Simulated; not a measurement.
# ScAlCu: from a guess to a relaxed structure

Aim: relax a trial structure of ScAlCu and see where it ends.

Method: DFT PBE, scalar-relativistic, plane waves, PAW.

### 1 The system as given

The structure is tetragonal, space group P4/mmm (No. 123). Conventional cell: a = 3.015 Å, b = 3.015 Å, c = 4.949 Å, α = 90.00°, β = 90.00°, γ = 90.00°. Sc (site symmetry 4/mmm) is surrounded by 4 Al at 2.13 Å. Al (site symmetry 4/mmm) is surrounded by 4 Sc at 2.13 Å. Around Cu (site symmetry 4/mmm) lie 2 Sc at 2.47 Å.

As a file:

```
Sc Al Cu
1.0
     3.01548    0.00000    0.00000
     0.00000    3.01548    0.00000
     0.00000    0.00000    4.94941
Sc Al Cu
1 1 1
Direct
  0.50000 0.50000 0.50000
  0.00000 0.00000 0.50000
  0.50000 0.50000 0.00000
```

The cell is invented: random cell by space group and Wyckoff sites (P4/mmm, No. 123). The dimensions are guesses.

### 2 The guess as it stands, on a coarse mesh

Input file input.yaml:

```yaml
crystal:
  lattice:
    - [3.015482, 0.0, 0.0]
    - [0.0, 3.015482, 0.0]
    - [0.0, 0.0, 4.94940851]
  atoms:
    - { symbol: Sc, position: [0.5, 0.5, 0.5] }
    - { symbol: Al, position: [0.0, 0.0, 0.5] }
    - { symbol: Cu, position: [0.5, 0.5, 0.0] }
basis:
  ecutwfc: 420
kpoints:
  mp_grid: { grid: [6, 6, 4] }
hamiltonian:
  xc: pbe
scf:
  occupations: { method: gaussian, width: 0.1 }
  lower_state_search: "off"
output:
  forces: true
  stress: true
  eigenvalues: true
```

Command:

```
dft run input.yaml --threads 1 --pin off --max-ram 2560MiB --backend cpu --events-out ev --progress --plain --runs-dir out
```

The program printed, cut to the lines that bear on the results:

```text
Warning: RAYON_NUM_THREADS=1 ignored (pool sized by the plan → 1); use --threads N
[...]
Pseudopotentials: kind: paw
Pseudopotential: Sc, paw, valence charge 11, recommended cutoff 420 eV (normal), Sc.paw
Pseudopotential: Al, paw, valence charge 3, recommended cutoff 420 eV (normal), Al.paw
Pseudopotential: Cu, paw, valence charge 19, recommended cutoff 420 eV (normal), Cu.paw
Functional definition: PBE
[...]
Crystal: 3 atoms, lattice volume = 45.006 Å³
Basis set: ecut = 420 eV, 865 PW (Γ), exchange–correlation on 48×48×72 points (8 copies of the dense FFT grid, shifted against one another)
Bands: 21, of which v1, the nominal top of the filled ones, is band 17 counted from 1 (16 counted from 0)
Symmetry: 16 space group operations
Space group: P4/mmm (ITA 123), of the structure as read, at distance tolerance 3.6e-5 Å
k-points: 30 of 144
[...]
SCF iter   1: F=—  HF=-9290.345490 eV  |F-HF|=—  |Δ(HF+E_count)|=         —  Δρ=1.86e-2  dr2=4.13e-1  ethr=1.77e-3  ⟨swp⟩=5.1  Hψ=2606  notcnv=0
[...]
SCF iter   9: F=-9290.283743 eV  HF=-9290.283743 eV  |F-HF|=3.30e-9  |Δ(HF+E_count)|=   1.35e-8  Δρ=4.74e-6  dr2=1.20e-8  ethr=3.03e-10  ⟨swp⟩=3.6  Hψ=2275  notcnv=0
[...]
SCF converged after 9 iterations
Free energy (F): -9290.283743 eV
[...]
E sigma→0 (E₀):  -9290.275270 eV
Entropy (-TS):   -0.016947 eV (-5.649 meV/atom)
Fermi energy:    11.856418 eV
[...]
--- Forces (eV/Å), atoms counted from 1 ---
  atom   1  Sc     0.00000000     0.00000000     0.00000000
  atom   2  Al    -0.00000000     0.00000000     0.00000000
  atom   3  Cu     0.00000000    -0.00000000     0.00000000
[...]
--- Stress (GPa, compression-positive) ---
       83.170103       0.000000       0.000000
        0.000000      83.170103       0.000000
        0.000000       0.000000       9.847622
  P = ⅓ Tr σ = 58.7293 GPa (587.293 kbar)
--- Band table (eV; the first three rows and the last of 30) ---
  k-point 0: bands = ["-100.4738", "-58.1147", "-57.7252", "-57.7252", "-36.1210", "-14.9268", "-14.9268", "-14.8509", "3.9146", "8.5567", "8.7652", "8.9812", "9.3470", "9.3470", "9.9797", "10.0285", "10.2310", "14.1805", "15.2506", "15.2506", "18.3301"]
[...]
```

It took 2.5 s on 1 thread of Arm Neoverse V1, shared host; peak memory 0.31 GiB.

From the probe: pressure 58.7 GPa, largest force 0.00 eV/Å, gap on this mesh none (metal). A cheap, loose relaxation comes first.

### 3 A loose first relaxation

input.yaml: that of step 2 with these lines changed.

```diff
@@ -22 +22,6 @@
   eigenvalues: true
+relax:
+  adjacent_minimum: "off"
+  f_tol: 0.04
+  max_steps: 70
+  cell: { stress_tol: 0.4 }
```

Command:

```
dft run input.yaml --threads 1 --pin off --max-ram 2560MiB --backend cpu --events-out ev --progress --plain --runs-dir out
```

The program printed:

```text
Warning: RAYON_NUM_THREADS=1 ignored (pool sized by the plan → 1); use --threads N
Engine: dft, aarch64-unknown-linux-gnu
[... 5 set-up lines as earlier in the session ...]
  parameter kappa = 0.804
  parameter beta = 0.06672455060314922
  exchange = pbe_x(kappa = kappa, mu = beta*pi^2/3)
  correlation = pbe_c(beta = beta)
Crystal: 3 atoms, lattice volume = 45.006 Å³
Basis set: ecut = 420 eV, 865 PW (Γ), exchange–correlation on 48×48×72 points (8 copies of the dense FFT grid, shifted against one another)
Bands: 21, of which v1, the nominal top of the filled ones, is band 17 counted from 1 (16 counted from 0)
[... 2 set-up lines as earlier in the session ...]
k-points: 30 of 144
Non-local potential: Sc, projectors of the file, l = 0: 3, l = 1: 2, l = 2: 3, l = 3: 1
Non-local potential: Al, projectors of the file, l = 0: 2, l = 1: 2, l = 2: 1
Non-local potential: Cu, projectors of the file, l = 0: 3, l = 1: 2, l = 2: 3, l = 3: 1
PAW form: soft (Blöchl's): semilocal exchange-correlation on the pseudo side does not see the compensation charge
PAW one-centre angular grid: Sc, 590 points (default); XC on 64 Gauss nodes
PAW one-centre angular grid: Al, 110 points (default); XC on 64 Gauss nodes
PAW one-centre angular grid: Cu, 590 points (default); XC on 64 Gauss nodes
Initial density: superposition of atomic densities (neutral atoms: chi_scale 0, normalization atom), corrected by the library's trained network
Initial wavefunctions: pseudopotential atomic-orbital guess
Functional: x = pbe(κ = 0.804, μ = 0.2195149727645171), c = pbe(β = 0.06672455060314922)
SCF iter   1: F=—  HF=-9290.345490 eV  |F-HF|=—  |Δ(HF+E_count)|=         —  Δρ=1.86e-2  dr2=4.13e-1  ethr=1.77e-3  ⟨swp⟩=5.1  Hψ=2606  notcnv=0
preconditioner: auto → Kerker (q_TF=auto, 2.591 Å⁻¹)  [metal: Δε(μ)=0.020 eV  Ē_g=5.393 eV  σ=0.100 eV  W_gap=0.11  n_scr=16 (ndim 8)  ℏωp=22.8 eV  f_vac=0.000  D(μ)=3.09/eV (n_scr^D=36)]
SCF iter   2: F=—  HF=-9290.306018 eV  |F-HF|=—  |Δ(HF+E_count)|=   3.95e-2  Δρ=7.82e-3  dr2=1.23e-1  ethr=1.25e-3  ⟨swp⟩=1.9  Hψ=926  notcnv=0  defer=1
SCF iter   3: F=—  HF=-9290.287270 eV  |F-HF|=—  |Δ(HF+E_count)|=   1.87e-2  Δρ=5.91e-3  dr2=2.25e-2  ethr=3.74e-4  ⟨swp⟩=2.3  Hψ=966  notcnv=0  defer=3
SCF iter   4: F=—  HF=-9290.284075 eV  |F-HF|=—  |Δ(HF+E_count)|=   3.19e-3  Δρ=2.34e-3  dr2=2.13e-3  ethr=6.82e-5  ⟨swp⟩=2.0  Hψ=776  notcnv=0  defer=3
SCF iter   5: F=—  HF=-9290.283758 eV  |F-HF|=—  |Δ(HF+E_count)|=   3.17e-4  Δρ=7.95e-4  dr2=5.36e-4  ethr=6.47e-6  ⟨swp⟩=1.6  Hψ=898  notcnv=0  defer=4
SCF iter   6: F=—  HF=-9290.283730 eV  |F-HF|=—  |Δ(HF+E_count)|=   2.74e-5  Δρ=2.21e-4  dr2=4.06e-5  ethr=1.62e-6  ⟨swp⟩=1.4  Hψ=639  notcnv=0  defer=4
SCF iter   7: F=—  HF=-9290.283743 eV  |F-HF|=—  |Δ(HF+E_count)|=   1.24e-5  Δρ=4.83e-5  dr2=1.63e-6  ethr=1.23e-7  ⟨swp⟩=2.0  Hψ=844  notcnv=0  defer=4
SCF iter   8: F=—  HF=-9290.283743 eV  |F-HF|=—  |Δ(HF+E_count)|=   2.55e-7  Δρ=3.02e-5  dr2=6.37e-7  ethr=4.94e-9  ⟨swp⟩=2.0  Hψ=959  notcnv=0  defer=4
SCF iter   9: F=-9290.283743 eV  HF=-9290.283743 eV  |F-HF|=3.29e-9  |Δ(HF+E_count)|=   1.35e-8  Δρ=4.74e-6  dr2=1.20e-8  ethr=3.03e-10  ⟨swp⟩=3.6  Hψ=2269  notcnv=0
SCF 1 converged in 9 iterations: F = -9290.283743 eV  dr2 = 1.20e-8
relax step   1: F+E_penalty+E_count = -9290.28374317 eV  Δ(F+E_penalty+E_count) = +0.000e0 eV  max|allowed force component| = 4.523e-29 eV/Å  Δτ_max = 0.0000 Å  P = +58.729 GPa  Ω = 45.006 Å³  (9 SCF iters, dr2 threshold 1.00e-7 eV, accepted)
Crystal: 3 atoms, lattice volume = 49.859 Å³
Basis set: ecut = 420 eV, 993 PW (Γ), exchange–correlation on 48×48×72 points (8 copies of the dense FFT grid, shifted against one another)
Initial density: handed on by an earlier stage of this run
Initial wavefunctions: those handed on with the density
SCF iter   1: F=—  HF=-9292.559861 eV  |F-HF|=—  |Δ(HF+E_count)|=         —  Δρ=4.59e-2  dr2=1.83e0  ethr=3.10e-3  ⟨swp⟩=5.2  Hψ=2952  notcnv=0
preconditioner: auto → Kerker (q_TF=auto, 2.547 Å⁻¹)  [metal: Δε(μ)=0.035 eV  Ē_g=5.589 eV  σ=0.100 eV  W_gap=0.19  n_scr=16 (ndim 8)  ℏωp=21.7 eV  f_vac=0.000  D(μ)=2.24/eV (n_scr^D=20)]
SCF iter   2: F=—  HF=-9292.424540 eV  |F-HF|=—  |Δ(HF+E_count)|=   1.35e-1  Δρ=4.81e-2  dr2=5.83e-1  ethr=3.10e-3  ⟨swp⟩=2.2  Hψ=1213  notcnv=0  defer=7
SCF iter   3: F=—  HF=-9292.303652 eV  |F-HF|=—  |Δ(HF+E_count)|=   1.21e-1  Δρ=1.12e-2  dr2=2.50e-1  ethr=1.77e-3  ⟨swp⟩=2.0  Hψ=1200  notcnv=0  defer=6
SCF iter   4: F=—  HF=-9292.262360 eV  |F-HF|=—  |Δ(HF+E_count)|=   4.13e-2  Δρ=7.21e-3  dr2=1.90e-2  ethr=7.58e-4  ⟨swp⟩=2.0  Hψ=869  notcnv=0  defer=6
SCF iter   5: F=—  HF=-9292.262761 eV  |F-HF|=—  |Δ(HF+E_count)|=   4.00e-4  Δρ=5.05e-3  dr2=2.29e-2  ethr=5.76e-5  ⟨swp⟩=2.0  Hψ=1061  notcnv=0  defer=5
SCF iter   6: F=—  HF=-9292.260229 eV  |F-HF|=—  |Δ(HF+E_count)|=   2.53e-3  Δρ=2.11e-3  dr2=3.46e-3  ethr=5.76e-5  ⟨swp⟩=1.2  Hψ=634  notcnv=0  defer=5
SCF iter   7: F=—  HF=-9292.259870 eV  |F-HF|=—  |Δ(HF+E_count)|=   3.58e-4  Δρ=1.89e-4  dr2=3.60e-5  ethr=1.05e-5  ⟨swp⟩=1.8  Hψ=670  notcnv=0  defer=5
SCF iter   8: F=—  HF=-9292.259922 eV  |F-HF|=—  |Δ(HF+E_count)|=   5.12e-5  Δρ=8.09e-5  dr2=4.22e-6  ethr=1.09e-7  ⟨swp⟩=2.0  Hψ=877  notcnv=0  defer=5
SCF iter   9: F=—  HF=-9292.259922 eV  |F-HF|=—  |Δ(HF+E_count)|=   4.53e-7  Δρ=4.24e-5  dr2=1.04e-6  ethr=1.28e-8  ⟨swp⟩=2.1  Hψ=765  notcnv=0  defer=5
SCF iter  10: F=-9292.259922 eV  HF=-9292.259922 eV  |F-HF|=5.64e-9  |Δ(HF+E_count)|=   3.75e-8  Δρ=6.08e-6  dr2=2.14e-8  ethr=9.09e-10  ⟨swp⟩=5.3  Hψ=2397  notcnv=0
SCF 2 converged in 10 iterations: F = -9292.259922 eV  dr2 = 2.14e-8
relax step   2: F+E_penalty+E_count = -9292.25992206 eV  Δ(F+E_penalty+E_count) = -1.976e0 eV  max|allowed force component| = 6.377e-30 eV/Å  Δτ_max = 0.0000 Å  P = +40.158 GPa  Ω = 49.859 Å³  energy of the carried Pulay correction = -1.971e-3 eV  (10 SCF iters, dr2 threshold 3.00e-7 eV, accepted)
Crystal: 3 atoms, lattice volume = 54.835 Å³
Basis set: ecut = 420 eV, 1073 PW (Γ), exchange–correlation on 48×48×72 points (8 copies of the dense FFT grid, shifted against one another)
SCF iter   1: F=—  HF=-9293.867828 eV  |F-HF|=—  |Δ(HF+E_count)|=         —  Δρ=3.84e-2  dr2=1.37e0  ethr=3.10e-3  ⟨swp⟩=4.9  Hψ=3104  notcnv=0
preconditioner: auto → Kerker (q_TF=auto, 2.507 Å⁻¹)  [metal: Δε(μ)=0.078 eV  Ē_g=5.281 eV  σ=0.100 eV  W_gap=0.37  n_scr=14 (ndim 8)  ℏωp=20.7 eV  f_vac=0.001  D(μ)=1.92/eV (n_scr^D=16)]
SCF iter   2: F=—  HF=-9293.774602 eV  |F-HF|=—  |Δ(HF+E_count)|=   9.32e-2  Δρ=4.12e-2  dr2=4.67e-1  ethr=3.10e-3  ⟨swp⟩=2.2  Hψ=1219  notcnv=0  defer=5
SCF iter   3: F=—  HF=-9293.678614 eV  |F-HF|=—  |Δ(HF+E_count)|=   9.60e-2  Δρ=9.24e-3  dr2=1.79e-1  ethr=1.42e-3  ⟨swp⟩=2.0  Hψ=1193  notcnv=0  defer=4
SCF iter   4: F=—  HF=-9293.647938 eV  |F-HF|=—  |Δ(HF+E_count)|=   3.07e-2  Δρ=6.38e-3  dr2=1.34e-2  ethr=5.44e-4  ⟨swp⟩=2.0  Hψ=885  notcnv=0  defer=4
SCF iter   5: F=—  HF=-9293.649759 eV  |F-HF|=—  |Δ(HF+E_count)|=   1.82e-3  Δρ=5.29e-3  dr2=2.54e-2  ethr=4.07e-5  ⟨swp⟩=2.0  Hψ=1039  notcnv=0  defer=3
SCF iter   6: F=—  HF=-9293.647081 eV  |F-HF|=—  |Δ(HF+E_count)|=   2.68e-3  Δρ=2.14e-3  dr2=3.55e-3  ethr=4.07e-5  ⟨swp⟩=1.3  Hψ=638  notcnv=0  defer=3
SCF iter   7: F=—  HF=-9293.646757 eV  |F-HF|=—  |Δ(HF+E_count)|=   3.23e-4  Δρ=3.86e-4  dr2=1.35e-4  ethr=1.08e-5  ⟨swp⟩=1.6  Hψ=657  notcnv=0  defer=3
SCF iter   8: F=—  HF=-9293.646758 eV  |F-HF|=—  |Δ(HF+E_count)|=   1.68e-7  Δρ=1.71e-4  dr2=1.81e-5  ethr=4.10e-7  ⟨swp⟩=2.1  Hψ=841  notcnv=0  defer=3
SCF iter   9: F=—  HF=-9293.646757 eV  |F-HF|=—  |Δ(HF+E_count)|=   5.28e-7  Δρ=3.88e-5  dr2=9.42e-7  ethr=5.48e-8  ⟨swp⟩=1.0  Hψ=626  notcnv=0  defer=3
SCF iter  10: F=-9293.646757 eV  HF=-9293.646757 eV  |F-HF|=3.78e-8  |Δ(HF+E_count)|=   7.15e-8  Δρ=1.01e-5  dr2=6.11e-8  ethr=9.09e-10  ⟨swp⟩=5.5  Hψ=2640  notcnv=0
SCF 3 converged in 10 iterations: F = -9293.646757 eV  dr2 = 6.11e-8
relax step   3: F+E_penalty+E_count = -9293.64675714 eV  Δ(F+E_penalty+E_count) = -1.387e0 eV  max|allowed force component| = 1.683e-29 eV/Å  Δτ_max = 0.0000 Å  P = +26.042 GPa  Ω = 54.835 Å³  energy of the carried Pulay correction = -3.780e-3 eV  (10 SCF iters, dr2 threshold 3.00e-7 eV, accepted)
[... from here on, the SCF cycles and remarks between the steps are left out ...]
relax step   4: F+E_penalty+E_count = -9294.54523044 eV  Δ(F+E_penalty+E_count) = -8.985e-1 eV  max|allowed force component| = 8.316e-30 eV/Å  Δτ_max = 0.0000 Å  P = +14.788 GPa  Ω = 60.295 Å³  energy of the carried Pulay correction = -5.573e-3 eV  (10 SCF iters, dr2 threshold 3.00e-7 eV, accepted)
relax step   5: F+E_penalty+E_count = -9295.01227365 eV  Δ(F+E_penalty+E_count) = -4.670e-1 eV  max|allowed force component| = 4.641e-29 eV/Å  Δτ_max = 0.0000 Å  P = +5.216 GPa  Ω = 66.021 Å³  energy of the carried Pulay correction = -7.260e-3 eV  (9 SCF iters, dr2 threshold 3.00e-7 eV, accepted)
relax step   6: F+E_penalty+E_count = -9295.09136603 eV  Δ(F+E_penalty+E_count) = -7.909e-2 eV  max|allowed force component| = 3.366e-29 eV/Å  Δτ_max = 0.0000 Å  P = -0.470 GPa  Ω = 69.454 Å³  energy of the carried Pulay correction = -8.175e-3 eV  (8 SCF iters, dr2 threshold 3.00e-7 eV, accepted)
relax step   7: F+E_penalty+E_count = -9295.09220505 eV  Δ(F+E_penalty+E_count) = -8.390e-4 eV  max|allowed force component| = 3.550e-29 eV/Å  Δτ_max = 0.0000 Å  P = -0.080 GPa  Ω = 69.109 Å³  energy of the carried Pulay correction = -8.078e-3 eV  (6 SCF iters, dr2 threshold 3.00e-7 eV, accepted)
relax step   8: F+E_penalty+E_count = -9295.40028517 eV  Δ(F+E_penalty+E_count) = -3.081e-1 eV  max|allowed force component| = 3.313e-29 eV/Å  Δτ_max = 0.0000 Å  P = +6.255 GPa  Ω = 69.109 Å³  stress off target by 8.65e0 GPa  SCF on the basis re-selected at this cell (its energy is not comparable with the rows above)  (9 SCF iters)
relax step   9: F+E_penalty+E_count = -9295.55436573 eV  Δ(F+E_penalty+E_count) = -1.541e-1 eV  max|allowed force component| = 6.278e-30 eV/Å  Δτ_max = 0.0000 Å  P = +3.571 GPa  Ω = 73.015 Å³  energy of the carried Pulay correction = -1.146e-3 eV  (9 SCF iters, dr2 threshold 3.00e-7 eV, accepted)
relax step  10: F+E_penalty+E_count = -9295.64644454 eV  Δ(F+E_penalty+E_count) = -9.208e-2 eV  max|allowed force component| = 2.317e-29 eV/Å  Δτ_max = 0.0000 Å  P = +0.532 GPa  Ω = 78.819 Å³  energy of the carried Pulay correction = -3.892e-3 eV  (10 SCF iters, dr2 threshold 3.00e-7 eV, accepted)
relax step  11: F+E_penalty+E_count = -9295.64887917 eV  Δ(F+E_penalty+E_count) = -2.435e-3 eV  max|allowed force component| = 3.366e-29 eV/Å  Δτ_max = 0.0000 Å  P = +0.037 GPa  Ω = 79.915 Å³  energy of the carried Pulay correction = -4.449e-3 eV  (7 SCF iters, dr2 threshold 3.00e-7 eV, accepted)
Basis set: ecut = 420 eV, 1593 PW (Γ), exchange–correlation on 54×54×72 points (8 copies of the dense FFT grid, shifted against one another)
iter 1 solved again at ethr=2.73e-7 eV; its pass at ethr=3.10e-3 eV (dr2=9.02e-5 eV) is discarded
SCF iter   1: F=—  HF=-9295.631136 eV  |F-HF|=—  |Δ(HF+E_count)|=         —  Δρ=1.24e-3  dr2=1.17e-4  ethr=2.73e-7  ⟨swp⟩=3.0  Hψ=4339  notcnv=0
preconditioner: auto → LDOS  [metal: Δε(μ)=0.029 eV  Ē_g=3.744 eV  σ=0.100 eV  W_gap=0.16  n_scr=18 (ndim 8)  ℏωp=17.1 eV  f_vac=0.017  D(μ)=4.49/eV (n_scr^D=40)  β→1.0]
SCF iter   2: F=—  HF=-9295.653007 eV  |F-HF|=—  |Δ(HF+E_count)|=   2.19e-2  Δρ=1.35e-3  dr2=1.02e-3  ethr=2.73e-7  ⟨swp⟩=2.4  Hψ=1148  notcnv=0  recentre
SCF iter   3: F=—  HF=-9295.647505 eV  |F-HF|=—  |Δ(HF+E_count)|=   5.50e-3  Δρ=6.13e-4  dr2=1.20e-5  ethr=2.73e-7  ⟨swp⟩=2.0  Hψ=1132  notcnv=0
SCF iter   4: F=—  HF=-9295.652696 eV  |F-HF|=—  |Δ(HF+E_count)|=   5.19e-3  Δρ=1.84e-4  dr2=1.71e-5  ethr=3.63e-8  ⟨swp⟩=2.3  Hψ=1142  notcnv=0
SCF iter   5: F=—  HF=-9295.652823 eV  |F-HF|=—  |Δ(HF+E_count)|=   1.27e-4  Δρ=7.18e-5  dr2=3.12e-6  ethr=3.63e-8  ⟨swp⟩=1.6  Hψ=679  notcnv=0
SCF iter   6: F=—  HF=-9295.652833 eV  |F-HF|=—  |Δ(HF+E_count)|=   9.62e-6  Δρ=9.92e-6  dr2=8.10e-8  ethr=9.47e-9  ⟨swp⟩=2.1  Hψ=789  notcnv=0
SCF iter   7: F=—  HF=-9295.652833 eV  |F-HF|=—  |Δ(HF+E_count)|=   1.64e-7  Δρ=2.74e-6  dr2=1.02e-8  ethr=2.45e-10  ⟨swp⟩=2.0  Hψ=880  notcnv=0
SCF iter   8: F=-9295.652833 eV  HF=-9295.652833 eV  |F-HF|=6.91e-11  |Δ(HF+E_count)|=   1.86e-9  Δρ=6.47e-7  dr2=4.03e-10  ethr=5.82e-12  ⟨swp⟩=3.0  Hψ=2115  notcnv=0
SCF 12 converged in 8 iterations: F = -9295.652833 eV  dr2 = 4.03e-10
relax step  12: F+E_penalty+E_count = -9295.65283268 eV  Δ(F+E_penalty+E_count) = -3.954e-3 eV  max|allowed force component| = 3.392e-29 eV/Å  Δτ_max = 0.0000 Å  P = +0.065 GPa  Ω = 79.915 Å³  stress off target by 1.17e-1 GPa  SCF on the basis re-selected at this cell (its energy is not comparable with the rows above)  (8 SCF iters)
basis re-selected at this cell: Δ(F+E_penalty+E_count) = -3.954e-3 eV, ΔP = +0.028 GPa vs the last step (what re-selecting the basis moved, of the pressure what is left beyond the Pulay correction that the steps carried, after the strain that the cell walked since its last selection, with what the two solves' SCF thresholds leave and, on support functions, any second-order correction that the steps lacked; it is no measure of the basis error at this ecutwfc). The dense FFT grid was sized anew with the basis: this SCF ran on 27×27×36 points, the steps before it on 25×25×36, so part of this shift can come from that change (see relax.cell in the input reference). This SCF's stress stands 1.17e-1 GPa from its target on what of the cell is left free (relax.cell.stress_tol is 4.00e-1 GPa) and its largest allowed force component is 3.39e-29 eV/Å (relax.f_tol is 4.00e-2 eV/Å): within both
SCF converged after 8 iterations
Free energy (F): -9295.652833 eV
Harris-Foulkes:  -9295.652833 eV  (|F-HF|=6.91e-11)
Internal energy: -9295.630347 eV  (E = F + TS)
E sigma→0 (E₀):  -9295.641590 eV
Entropy (-TS):   -0.022486 eV (-7.495 meV/atom)
Fermi energy:    5.427487 eV
--- Per-component energies (eV) ---
  E_band       = -768.382456
  E_kinetic    = 579.404477
  E_local      = -7369.494198  (includes V_loc(G=0)·N_el)
  E_nonlocal   = 489.292930
  E_hartree    = 3189.906832
  E_xc         = -228.500425
  E_vxc        = -266.627514  (∫ρ·V_xc dr)
  E_paw        = -3090.673760  (= ΣΔE_a)
  E_vpaw       = -580.773000  (= ΣTr[D̂ρ^β])
  E_aug_tail   = 0.000300  (compensation charges beyond the density's cutoff)
  E_ewald      = -2865.566503
  E_smearing   = -0.022486  (= −TS)
  E_closure    = -0.000000  (closes the sum)
  Σ components = -9295.652833   (vs F -9295.652833, Δ=0.00e0)
--- Forces (eV/Å), atoms counted from 1 ---
  atom   1  Sc     0.00000000     0.00000000     0.00000000
  atom   2  Al    -0.00000000    -0.00000000     0.00000000
  atom   3  Cu     0.00000000     0.00000000     0.00000000
  max |Σ_I F_I| component: 4.97e-29 eV/Å
--- Stress (GPa, compression-positive) ---
        0.117456      -0.000000       0.000000
       -0.000000       0.117456       0.000000
        0.000000       0.000000      -0.039275
  P = ⅓ Tr σ = 0.0652 GPa (0.652 kbar)
--- Band table (eV; the first three rows and the last of 30) ---
  k-point 0: bands = ["-106.6161", "-64.3065", "-63.8533", "-63.8533", "-44.1407", "-22.9143", "-22.7216", "-22.7216", "-0.8803", "2.3793", "2.9851", "2.9851", "3.3720", "3.5863", "3.8489", "5.3841", "5.6461", "7.1088", "7.6266", "7.6266", "7.9832"]
  k-point 1: bands = ["-106.6161", "-64.3065", "-63.8533", "-63.8533", "-44.1404", "-22.9189", "-22.7216", "-22.7216", "-0.6507", "2.5196", "3.0115", "3.0406", "3.0406", "3.3943", "3.5902", "5.6271", "5.8158", "7.1027", "7.2139", "7.2139", "8.3192"]
  k-point 2: bands = ["-106.6161", "-64.3065", "-63.8533", "-63.8533", "-44.1401", "-22.9236", "-22.7217", "-22.7217", "-0.3508", "2.1357", "2.9239", "3.0994", "3.0994", "3.4170", "3.5941", "5.6076", "5.8967", "6.9540", "6.9540", "7.0966", "8.5068"]
  k-point 29: bands = ["-106.6160", "-64.3065", "-63.8533", "-63.8533", "-44.1369", "-22.9182", "-22.7508", "-22.7508", "1.7594", "2.8802", "2.8802", "2.9078", "3.3591", "3.6582", "5.2372", "5.2372", "5.4697", "5.4697", "5.7513", "6.0744", "7.4647"]
--- Relaxed structure (10 steps of the walk, 10 accepted, 2 SCFs on fresh bases) ---
  F+E_penalty+E_count = -9295.65283268 eV   max|allowed force component| = 3.392e-29 eV/Å   (the final SCF, on the basis selected at the relaxed cell)
  cell:  # Å, volume = 79.9150 Å³
    - [3.9557645668427908, -3.918497198274386e-33, 0.0]
    - [-3.918497198274386e-33, 3.95576456684279, 0.0]
    - [0.0, 0.0, 5.107016041701882]
  atoms:
    - { symbol: Sc, position: [0.5, 0.4999999999999999, 0.49999999999999994] }
    - { symbol: Al, position: [4.885740498635371e-37, 1.3380561910823879e-36, 0.49999999999999994] }
    - { symbol: Cu, position: [0.5, 0.4999999999999999, 0.0] }
```

It took 41 s on 1 thread of Arm Neoverse V1, shared host; peak memory 0.34 GiB.

Relaxation path:

```
step  E - E(step 1) (eV/cell)  largest force component (eV/Å)  pressure (GPa)  volume (Å³)
   1                   0.0000                          0.0000           58.73        45.01
   2                  -1.9762                          0.0000           40.16        49.86
   3                  -3.3630                          0.0000           26.04        54.84
   4                  -4.2615                          0.0000           14.79        60.30
   5                  -4.7285                          0.0000            5.22        66.02
   6                  -4.8076                          0.0000           -0.47        69.45
   7                  -4.8085                          0.0000           -0.08        69.11
   8                  -5.1165                          0.0000            6.25        69.11
   9                  -5.2706                          0.0000            3.57        73.01
  10                  -5.3627                          0.0000            0.53        78.82
  11                  -5.3651                          0.0000            0.04        79.91
  12                  -5.3691                          0.0000            0.07        79.91
```

Step 1 is the start. Steps 8, 12 each repeat the geometry before them on a plane-wave basis chosen anew, so the energy can jump there without any move.

|  | before | after | change |
| --- | --- | --- | --- |
| a (Å) | 3.015 | 3.956 | +31.2 % |
| b (Å) | 3.015 | 3.956 | +31.2 % |
| c (Å) | 4.949 | 5.107 | +3.2 % |
| volume (Å³/atom) | 15.00 | 26.64 | +77.6 % |
| shortest distance (Å) | 2.132 | 2.554 | +19.8 % |
| space group (0.01 Å) | P4/mmm | P4/mmm | same |

Forces and stress were held to the start's 16 operations: a distortion of lower symmetry was not tested.

(Continued in part 2 of 2.)
